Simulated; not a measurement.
# KZnH: a trial structure relaxed

Where does this trial cell of KZnH go when cell and atoms are let free?

Program: an electronic-structure code. Level of theory: DFT PBE, scalar-relativistic, plane waves, PAW. These are calculated values, not measurements.

### Step 1. The structure to begin with

Symmetry: P-6m2, No. 187, hexagonal system. The conventional cell has a = 3.794 Å, b = 3.794 Å, c = 8.894 Å, α = 90.00°, β = 90.00°, γ = 120.00°. Around K (site symmetry -6m2) lie 6 H at 3.12 Å and 2 Zn at 3.18 Å. K (site symmetry -6m2) has 2 H at 2.22 Å and 6 Zn at 2.53 Å in its first shell of neighbours. Zn (site symmetry 3m) is surrounded by 3 H at 2.39 Å and 3 K at 2.53 Å and 1 Zn at 2.53 Å. H (site symmetry 3m) is surrounded by 4 K at 2.22 to 3.12 Å and 3 Zn at 2.39 Å.

Coordinates:

```cif
data_structure
_symmetry_space_group_name_H-M 'P-6m2'
_symmetry_Int_Tables_number 187
_cell_length_a 3.7935
_cell_length_b 3.7935
_cell_length_c 8.8937
_cell_angle_alpha 90.000
_cell_angle_beta 90.000
_cell_angle_gamma 120.000
_cell_volume 110.84
loop_
_atom_site_label
_atom_site_type_symbol
_atom_site_symmetry_multiplicity
_atom_site_Wyckoff_symbol
_atom_site_fract_x
_atom_site_fract_y
_atom_site_fract_z
_atom_site_occupancy
K1 K 1 f 0.66667 0.33333 0.50000 1
K2 K 1 a 0.00000 0.00000 0.00000 1
Zn1 Zn 2 i 0.66667 0.33333 0.85769 1
H1 H 2 g 0.00000 0.00000 0.25007 1
```

A structure generator made this guess: random cell by space group and Wyckoff sites (P-6m2, No. 187). Its size is a rough estimate.

### Step 2. A first look at the guess

input.yaml reads:

```yaml
crystal:
  lattice:
    - [3.79350076, 0.0, 0.0]
    - [-1.89675038, 3.28526802, 0.0]
    - [0.0, 0.0, 8.89373089]
  atoms:
    - { symbol: K, position: [0.66666667, 0.33333333, 0.5] }
    - { symbol: K, position: [0.0, 0.0, 0.0] }
    - { symbol: Zn, position: [0.66666667, 0.33333333, 0.85769375] }
    - { symbol: Zn, position: [0.66666667, 0.33333333, 0.14230625] }
    - { symbol: H, position: [0.0, 0.0, 0.25006716] }
    - { symbol: H, position: [0.0, 0.0, 0.74993284] }
basis:
  ecutwfc: 420
kpoints:
  mp_grid: { grid: [6, 6, 2] }
hamiltonian:
  xc: pbe
scf:
  occupations: { method: gaussian, width: 0.1 }
  lower_state_search: "off"
output:
  forces: true
  stress: true
  eigenvalues: true
```

Command:

```sh
$ dft run input.yaml --threads 1 --pin off --max-ram 2560MiB --backend cpu --events-out ev --progress --plain --runs-dir out
```

Standard output (excerpt; [...] marks lines left out):

```text
Warning: RAYON_NUM_THREADS=1 ignored (pool sized by the plan → 1); use --threads N
[...]
Pseudopotentials: kind: paw
Pseudopotential: K, paw, valence charge 9, recommended cutoff 420 eV (normal), K.paw
Pseudopotential: Zn, paw, valence charge 12, recommended cutoff 420 eV (normal), Zn.paw
Pseudopotential: H, paw, valence charge 1, recommended cutoff 420 eV (normal), H.paw
Functional definition: PBE
[...]
Crystal: 6 atoms, lattice volume = 110.840 Å³
Basis set: ecut = 420 eV, 2201 PW (Γ), exchange–correlation on 54×54×120 points (8 copies of the dense FFT grid, shifted against one another)
Bands: 28, of which v1, the nominal top of the filled ones, is band 22 counted from 1 (21 counted from 0)
Symmetry: 12 space group operations
[...]
SCF converged after 9 iterations
Free energy (F): -9739.727556 eV
[...]
E sigma→0 (E₀):  -9739.716349 eV
Entropy (-TS):   -0.022415 eV (-3.736 meV/atom)
Fermi energy:    6.609663 eV
[...]
--- Forces (eV/Å), atoms counted from 1 ---
  atom   1  K      0.00000000     0.00000000     0.00000000
  atom   2  K      0.00000000    -0.00000000    -0.00000000
  atom   3  Zn     0.00000000    -0.00000000    -3.20859905
  atom   4  Zn     0.00000000    -0.00000000     3.20859905
  atom   5  H      0.00000000     0.00000000     0.92246915
  atom   6  H      0.00000000    -0.00000000    -0.92246915
[...]
--- Stress (GPa, compression-positive) ---
       15.739650      -0.000000       0.000000
        0.000000      15.739650       0.000000
        0.000000       0.000000      13.570974
  P = ⅓ Tr σ = 15.0168 GPa (150.168 kbar)
--- Band table (eV; the first three rows and the last of 14) ---
[... band rows left out ...]
[...]
```

Run time: 4.2 s. Hardware: 1 thread of Intel Xeon at 2.70GHz, shared host; peak memory 0.36 GiB.

From the probe: pressure 15.0 GPa, largest force 3.21 eV/Å, gap on this mesh none (metal). A cheap, loose relaxation comes first.

[end of part 1 of 3]
